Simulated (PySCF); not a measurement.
# C₄H₉F₂OS+: a tour of settings

Which settings matter for C₄H₉F₂OS+ (`C[S+](C)COC(F)F`)?

Programs: PySCF 2.14.0, with density-fitted response routines of our own. Each step states its level of theory. These are calculated values for one molecule in the gas phase, unless marked as measured. Atoms count from 0, in the outputs and in this text.

## Step 1: The starting structure

17 atoms, charge 1, multiplicity 1; geometry from: GFN2-xTB.

Bonds of the start (Å): C0–S1 1.81, S1–C2 1.80, S1–C3 1.87, C3–O4 1.39, O4–C5 1.36, C5–F6 1.36, C5–F7 1.34, C0–H8 1.09, C0–H9 1.09, C0–H10 1.09, C2–H11 1.09, C2–H12 1.09, C2–H13 1.09, C3–H14 1.10, C3–H15 1.09, C5–H16 1.10.

## Step 2: Nuclear shieldings: PBE0/pcSseg-1

What the job is given:

```
{"job": {"kind": "nmr", "xc": "PBE0", "basis": "pcSseg-1"}, "charge": 1, "multiplicity": 1}
C     -2.156832     0.746331    -0.555612
S     -0.727612     0.403010     0.497736
C     -0.900768    -1.380386     0.715370
C      0.607609     0.426496    -0.817712
O      1.703785    -0.337651    -0.431740
C      2.497542     0.182573     0.544158
F      1.801194     0.220970     1.711965
F      2.840144     1.448292     0.286741
H     -3.047622     0.701317     0.066120
H     -2.061338     1.753436    -0.952298
H     -2.232480     0.025741    -1.363992
H     -1.806380    -1.561468     1.288422
H     -0.046624    -1.734496     1.286853
H     -0.947349    -1.885802    -0.244522
H      0.864176     1.478853    -0.982512
H      0.214867    -0.031425    -1.726367
H      3.390690    -0.443761     0.667480
```

With the program's defaults for keys left out, this is: GIAO PBE0/pcSseg-1 NMR shielding, non-relativistic, gas phase.

Run with:

```console
> OMP_NUM_THREADS=1 python probes_run.py task.json out
```

This one command runs all jobs of the session in turn.

Log:

```text
coarse grid: 14808 points
cycle   1  E = -829.7997072636  dE =  1.361e+00  |g| = 8.878e-01  |ddm| = 3.478e+00
cycle   2  E = -829.6912373018  dE =  1.085e-01  |g| = 1.227e+00  |ddm| = 1.170e+00
cycle   3  E = -829.9389751062  dE = -2.477e-01  |g| = 6.191e-02  |ddm| = 6.818e-01
cycle   4  E = -829.9394655118  dE = -4.904e-04  |g| = 3.166e-02  |ddm| = 6.263e-02
cycle   5  E = -829.9396365211  dE = -1.710e-04  |g| = 1.157e-02  |ddm| = 2.958e-02
cycle   6  E = -829.9396583913  dE = -2.187e-05  |g| = 2.355e-03  |ddm| = 7.844e-03
cycle   7  E = -829.9396593429  dE = -9.516e-07  |g| = 5.405e-04  |ddm| = 2.243e-03
final grid: 139344 points
cycle   8  E = -830.0136541822  dE = -4.452e-05  |g| = 1.263e-02  |ddm| = 2.673e-02
cycle   9  E = -830.0136337912  dE =  2.039e-05  |g| = 1.645e-02  |ddm| = 1.736e-02
cycle  10  E = -830.0136862862  dE = -5.250e-05  |g| = 1.142e-03  |ddm| = 1.013e-02
cycle  11  E = -830.0136865245  dE = -2.383e-07  |g| = 3.165e-04  |ddm| = 9.647e-04
cycle  12  E = -830.0136865415  dE = -1.699e-08  |g| = 1.103e-04  |ddm| = 2.821e-04
cycle  13  E = -830.0136865436  dE = -2.020e-09  |g| = 2.284e-05  |ddm| = 8.038e-05
cycle  14  E = -830.0136865436  dE = -8.299e-11  |g| = 7.710e-06  |ddm| = 1.984e-05
converged SCF energy = -830.0136865436

GIAO shielding tensors (ppm)
atom      isotropic    diamagn.    paramagn.     s11        s22        s33       span
  0 C      157.843     253.478     -95.635    137.012    146.035    190.483     53.472
  1 S      434.380    1059.006    -624.626    330.676    441.104    531.360    200.684
  2 C      157.492     254.587     -97.095    136.777    147.325    188.373     51.596
  3 C      105.916     252.566    -146.650     69.445    110.347    137.954     68.509
  4 O      216.235     397.280    -181.045    153.867    239.546    255.292    101.425
  5 C       64.283     235.085    -170.802     50.090     66.654     76.107     26.017
  6 F      272.527     477.210    -204.683    170.048    298.235    349.298    179.250
  7 F      283.260     471.056    -187.796    182.503    312.394    354.882    172.379
  8 H       28.596      28.051       0.545     23.675     25.189     36.924     13.249
  9 H       28.784      29.024      -0.241     23.587     25.756     37.007     13.420
 10 H       29.409      30.212      -0.803     24.777     27.310     36.139     11.361
 11 H       28.581      29.148      -0.567     23.869     25.284     36.589     12.720
 12 H       28.238      30.534      -2.297     22.335     27.276     35.102     12.767
 13 H       29.166      31.174      -2.008     25.202     26.402     35.894     10.692
 14 H       25.621      30.799      -5.178     20.610     26.451     29.804      9.194
 15 H       26.913      31.407      -4.494     21.664     27.842     31.233      9.569
 16 H       24.791      24.699       0.091     21.494     22.158     30.721      9.227
```

It took 58 s on 1 thread of Arm Neoverse N1, shared host; peak memory 0.84 GiB.

Shifts follow as δ = σ(reference) − σ, with reference shieldings (ppm) from runs at the same level and on the same kind of geometry: ¹H TMS 31.72, ¹³C TMS 186.9, ¹⁹F CFCl3 170.9, ¹⁷O H2O 336.1, ³³S CS2 504. The references are single molecules in the gas phase, so shifts against H2O, NH3, PH3, H3PO4 or CFCl3 are not on the usual liquid scales and can be off by tens of ppm. Atoms listed in one row are averaged.

```
                     atoms                                environment  σ (ppm)  δ (ppm)
                        C5                 sp3 CH bonded to 2 F and O     64.3    122.6
                        C3                  sp3 CH2 bonded to O and S    105.9     81.0
                    C0, C2                  methyl carbon bonded to S    157.7     29.3
                       H16  hydrogen on an sp3 CH bonded to 2 F and O    24.79     6.93
                  H14, H15   hydrogen on an sp3 CH2 bonded to O and S    26.27     5.45
H8, H9, H10, H11, H12, H13    hydrogen on a methyl carbon bonded to S    28.80     2.92
                        S1                       sulfur bonded to 3 C      434       69
                        O4                               ether oxygen    216.2    119.8
                    F6, F7                    fluorine of a CF2 group    277.9   -106.9
```

Charges from the same density, by scheme (e):

```
 atoms  Mulliken    IAO  Hirshfeld  ESP fit
C0, C2     -0.36  -0.52      -0.07    -0.61
    S1      0.24   0.72       0.38     0.40
    C3     -0.03  -0.14       0.04    -0.06
    O4     -0.45  -0.33      -0.10    -0.31
    C5      0.70   0.59       0.23     0.43
F6, F7     -0.28  -0.29      -0.08    -0.19
```

Mayer bond orders: C0–S1 0.95, S1–C2 0.94, S1–C3 0.88, C3–O4 0.95, O4–C5 1.01, C5–F6 0.94, C5–F7 1.00.

The fields below are evaluated on a grid from the run's orbitals.

Frontier orbitals at PBE0/pcSseg-1, with the share of their density that lies nearest to each atom:

```
orbital  energy (eV)                   lies on
   HOMO       -13.99  O4 38 %; S1 30 %; F6 7 %
   LUMO        -5.09          S1 45 %; C3 21 %
```

ELF in a plane through or near 6 of the atoms.

Ten even steps from ' ' (0.00) to '@' (1.00):
```
                                                        
                                                        
                                                        
                        --**--  ..--==..                
                      **@@@@@@==**@@@@@@::              
                      ==@@@@@@##%%@@@@@@==              
          --..          ##@@@@----@@@@##                
        ##@@##..  ..      --**====++==                  
      ::@@@@@@**--..      ::##@@%%--                    
      ..##@@@@--::==::  ..++++::++++----++++::          
          ::++..--++::::==%%##--**##++++##**--          
          ::++##++..  --++####++****::--++--..          
        ..++%%%%**..  ##@@**::....****++==..            
        ..==##%%##....@@@@@@::  ..%%@@@@**              
          ..::--::  --@@@@@@--  ..%%@@@@%%              
                    ..@@@@%%      ++@@%%++              
                                                        
                                                        
                                                        
                                                        
```
The map spans 12.1 Å across and 9.5 Å up, centred on the molecule. Atoms in the plane (x, y in Å): C0 (2.2, -0.8), C2 (0.8, 1.6), C5 (-2.6, 0.0), H11 (1.6, 2.1), H12 (-0.1, 2.2), H14 (-0.7, -1.8).

log10 of the density (e/Å³) in the same plane.

Ten even steps from ' ' (-4.0) to '@' (1.0):
```
                                                        
                                                        
                      ..::::::::::::::..                
                    ..::--============--..              
                  ..::==++************++--..            
          ....::::::--==**##%%####%%##++==..            
      ..::--============**##%%@@%%%%##++==::            
      ::==++++****++++++++**##%%%%##**++--::..          
    ..--==**######****++++**##%%##**++++==--::..        
    ..--++**##%%@@####****####%%####******++==::..      
    ..::==**##%%@@####**####%%%%##########**==--..      
      ::==**##%%%%****##############@@@@##**==--..      
      ::==**%%@@%%****######******##%%%%##++==::..      
      ..==++##%%##****##%%##**++++**####**==--::        
        ::==++++++==++******++====++****++--::..        
          ::--==----====++==------==++++==::..          
                  ....::::::......::::::::..            
                                                        
                                                        
                                                        
```
The map spans 12.1 Å across and 9.5 Å up, centred on the molecule. Atoms in the plane (x, y in Å): C0 (2.2, -0.8), C2 (0.8, 1.6), C5 (-2.6, 0.0), H11 (1.6, 2.1), H12 (-0.1, 2.2), H14 (-0.7, -1.8).

On the surface of density 0.002 e/bohr³ the electrostatic potential runs from 2.46 V near F7 to 6.20 V near H14.

## Step 3: Ultraviolet spectrum: PBE0/def2-SVPD

Same as in step 2 but for these lines:

```diff
@@ -1,2 +1,2 @@
-{"job": {"kind": "nmr", "xc": "PBE0", "basis": "pcSseg-1"}, "charge": 1, "multiplicity": 1}
+{"job": {"kind": "uv", "xc": "PBE0", "basis": "def2-SVPD", "nstates": 6, "ntriplets": 2}, "charge": 1, "multiplicity": 1}
 C     -2.156832     0.746331    -0.555612
```

Method: TDDFT PBE0/def2-SVPD, vertical, gas phase, core orbitals frozen in the response.

Log:

```text
coarse grid: 14808 points
cycle   1  E = -829.4262043862  dE =  1.298e+00  |g| = 8.359e-01  |ddm| = 5.270e+00
cycle   2  E = -829.3236842728  dE =  1.025e-01  |g| = 1.152e+00  |ddm| = 2.208e+00
cycle   3  E = -829.5586238361  dE = -2.349e-01  |g| = 6.485e-02  |ddm| = 1.302e+00
cycle   4  E = -829.5592312237  dE = -6.074e-04  |g| = 3.064e-02  |ddm| = 1.164e-01
cycle   5  E = -829.5594043349  dE = -1.731e-04  |g| = 1.179e-02  |ddm| = 4.557e-02
cycle   6  E = -829.5594293932  dE = -2.506e-05  |g| = 2.213e-03  |ddm| = 1.404e-02
cycle   7  E = -829.5594303124  dE = -9.191e-07  |g| = 5.222e-04  |ddm| = 3.316e-03
final grid: 139344 points
cycle   8  E = -829.6607242969  dE = -4.951e-05  |g| = 1.202e-02  |ddm| = 9.787e-02
cycle   9  E = -829.6607054991  dE =  1.880e-05  |g| = 1.548e-02  |ddm| = 3.220e-02
cycle  10  E = -829.6607554215  dE = -4.992e-05  |g| = 1.047e-03  |ddm| = 1.792e-02
cycle  11  E = -829.6607556358  dE = -2.143e-07  |g| = 3.096e-04  |ddm| = 1.594e-03
cycle  12  E = -829.6607556534  dE = -1.759e-08  |g| = 1.087e-04  |ddm| = 4.952e-04
cycle  13  E = -829.6607556558  dE = -2.348e-09  |g| = 2.393e-05  |ddm| = 1.682e-04
cycle  14  E = -829.6607556559  dE = -9.686e-11  |g| = 8.466e-06  |ddm| = 3.886e-05
converged SCF energy = -829.6607556559

Static polarisability (au): isotropic 70.882, principal 58.706 69.767 84.175

Singlet excitations
state   eV       nm        f      main configurations
  1   7.6816    161.4   0.04352   H->L+1 0.73, H->L 0.24
  2   7.7896    159.2   0.12886   H->L 0.68, H->L+1 0.24
  3   8.0394    154.2   0.00402   H-1->L 0.93
  4   8.5619    144.8   0.04120   H-1->L+1 0.92
  5   8.8839    139.6   0.00412   H-2->L 0.79, H-3->L 0.11
  6   8.9336    138.8   0.00854   H->L+2 0.90

Triplet excitations (Tamm-Dancoff, eV): 6.4404 6.9604
```

Run time: 100 s. Hardware: 1 thread of Arm Neoverse N1, shared host; peak memory 0.98 GiB.

The orbitals next to the gap, with their largest atomic shares:

```
orbital      eV                      atoms
 HOMO−3  -15.58  O4 31 %, F7 17 %, F6 12 %
 HOMO−2  -15.19  F7 22 %, O4 18 %, F6 16 %
 HOMO−1  -14.58   S1 27 %, O4 24 %, C3 9 %
   HOMO  -13.95   O4 34 %, S1 30 %, C3 9 %
   LUMO   -5.04   S1 46 %, C3 24 %, C0 7 %
 LUMO+1   -4.73  S1 46 %, C2 16 %, C0 14 %
 LUMO+2   -3.76  S1 19 %, C0 18 %, C2 11 %
```

With each of the 6 states as a Gaussian band of 0.4 eV half-width at 1/e, the curve within the window shown has maxima at 159 nm (ε 7,000) L/(mol cm). Beyond the last state computed it falls off for lack of states. The curve at chosen wavelengths:

nm, ε (L/mol/cm) and a bar:
```
      134        374 
      136        694 #
      137        891 ##
      139       1323 ####
      140       1534 #####
      142       1875 #######
      144       2050 ########
      145       2083 ########
      147       2142 ########
      148       2231 ########
      150       2682 ##########
      152       3587 ###############
      153       4184 #################
      155       5474 #######################
      156       6061 ##########################
      158       6867 ##############################
      160       6969 ##############################
      161       6741 #############################
      163       5834 #########################
      164       5229 ######################
      166       3913 ################
      168       2680 ##########
      169       2150 ########
      171       1305 ####
      172        988 ###
      174        538 #
```

Leading natural transition orbitals of singlet state 2: the hole lies on S1 37 %; O4 27 %; F6 6 %; the particle on S1 44 %; C3 16 %; C2 9 %.

Leading natural transition orbitals of singlet state 1: the hole lies on S1 34 %; O4 34 %; C3 7 %; the particle on S1 41 %; C0 13 %; C2, C3 about 7 % each.

Ground-state properties from the same run:

```
           property  computed
polarisability (Å³)     10.50
 HOMO–LUMO gap (eV)      8.90
      −ε(HOMO) (eV)     13.95
```

[end of part 1 of 2]
